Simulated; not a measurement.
# Ag3O: one candidate structure, part 2 of 2

Aim: relax Ag3O from this start, TiAl3 (D0_22) type (I4/mmm, No. 139), and see where it ends.

DFT PBE, scalar-relativistic, plane waves, PAW. The steps go on from the part before.

## (4) Changing settings: hubbard.sites [{species: Ag, l: d, u_eff: 2.0}], hubbard.double_counting fll

input.yaml

```yaml
crystal:
  lattice:
    - [-2.0229320711, 2.0229320711, 3.8250498701]
    - [2.0229320711, -2.0229320711, 3.8250498701]
    - [2.0229320711, 2.0229320711, -3.8250498701]
  atoms:
    - { symbol: Ag, position: [0.5, 0.5, 0.0] }
    - { symbol: Ag, position: [0.25, 0.75, 0.5] }
    - { symbol: Ag, position: [0.75, 0.25, 0.5] }
    - { symbol: O, position: [0.0, 0.0, 0.0] }
basis:
  ecutwfc: 420
kpoints:
  mp_grid: { grid: [18, 18, 18] }
hamiltonian:
  xc: pbe
  hubbard: { sites: [{ species: Ag, l: d, u_eff: 2.0 }], double_counting: fll }
scf:
  occupations: { method: gaussian, width: 0.1 }
output:
  forces: true
  eigenvalues: true
  stress: true
```

Run with:

```sh
> dft run input.yaml --threads 1 --pin off --max-ram 2560MiB --backend cpu --events-out ev --progress --plain --runs-dir out
```

Output, shortened:

```text
Warning: RAYON_NUM_THREADS=1 ignored (pool sized by the plan → 1); use --threads N
Ag: projections on atomic orbitals take those of the free atom [Ar 3d10] 4s2 4p6 4d10 5s1, of charge +0.00 (hamiltonian.pseudopotentials.projection_atoms); the dataset's partial waves leave at most 1.2e-5 of an orbital's norm unspanned inside its sphere
O: projections on atomic orbitals take those of the free atom [He] 2s2 2p4, of charge +0.00 (hamiltonian.pseudopotentials.projection_atoms); the dataset's partial waves leave at most 1.9e-8 of an orbital's norm unspanned inside its sphere
[...]
Pseudopotentials: kind: paw
Pseudopotential: Ag, paw, valence charge 19, recommended cutoff 420 eV (normal), Ag.paw
Pseudopotential: O, paw, valence charge 6, recommended cutoff 420 eV (normal), O.paw
Functional definition: PBE
[...]
Crystal: 4 atoms, lattice volume = 62.612 Å³
[...]
SCF iter  10: F=-23335.275392 eV  HF=-23335.275392 eV  |F-HF|=3.53e-9  |Δ(HF+E_count)|=   3.73e-8  Δρ=3.19e-6  dr2=7.12e-9  ethr=1.59e-10  ⟨swp⟩=9.1  Hψ=67786  notcnv=0
[...]
SCF converged after 10 iterations
Free energy (F): -23335.275392 eV
[...]
E sigma→0 (E₀):  -23335.273125 eV
Entropy (-TS):   -0.004534 eV (-1.134 meV/atom)
Fermi energy:    13.921899 eV
[...]
--- Forces (eV/Å), atoms counted from 1 ---
  atom   1  Ag     0.00000000     0.00000000     0.00000000
  atom   2  Ag     0.00000000    -0.00000000     0.00000000
  atom   3  Ag    -0.00000000     0.00000000     0.00000000
  atom   4  O      0.00000000     0.00000000    -0.00000000
[...]
--- Stress (GPa, compression-positive) ---
        0.829529      -0.000000       0.000000
       -0.000000       0.829529       0.000000
        0.000000       0.000000       0.946671
  P = ⅓ Tr σ = 0.8686 GPa (8.686 kbar)
--- Band table (eV; the first three rows and the last of 480) ---
[...]
Occupation matrices written to <dir>
```

Wall time 38 s (1 thread of Intel Xeon 6975P-C (Granite Rapids), shared host); peak memory 1.6 GiB.

| run | ending | energy change | pressure (GPa) | gap (eV) | force (eV/Å) | cycles | time |
| --- | --- | --- | --- | --- | --- | --- | --- |
| step 3 | converged | 0 | 0.0 | 0.00 | 0.00 | - | 3.9 min |
| variant | converged | +89.3 meV/atom (U changed: no physical gain or loss) | 0.9 | 0.00 | 0.00 | 10 | 38 s |

Changing the Hubbard U moves the energy by +89.3 meV/atom, and the pressure goes from 0.0 to 0.9 GPa. The U term adds an energy of its own, so the shift says nothing about which run is better.

## (5) Results

This closing draws on all 2 parts. Changes of volume or cell count from the first structure of part 1.

Formation energies count from the elements, computed with the same settings in runs not shown here.

| quantity | value |
| --- | --- |
| cell (conventional) | a = 4.046 Å, b = 4.046 Å, c = 7.650 Å, α = 90.00°, β = 90.00°, γ = 90.00° |
| space group | I4/mmm (No. 139) |
| volume | 15.65 Å³/atom |
| gap on the mesh | none (metal) |
| formation energy from the elements | +0.248 eV/atom |

In words: The space group stayed I4/mmm, and from the first guess the volume went from 15.21 to 15.65 Å³/atom. The formation energy of +0.25 eV/atom is positive, so the elements lie lower than this structure; another structure of the compound can lie lower. The final runs have no spin polarisation, so no magnetic state was tried and one may lie lower.
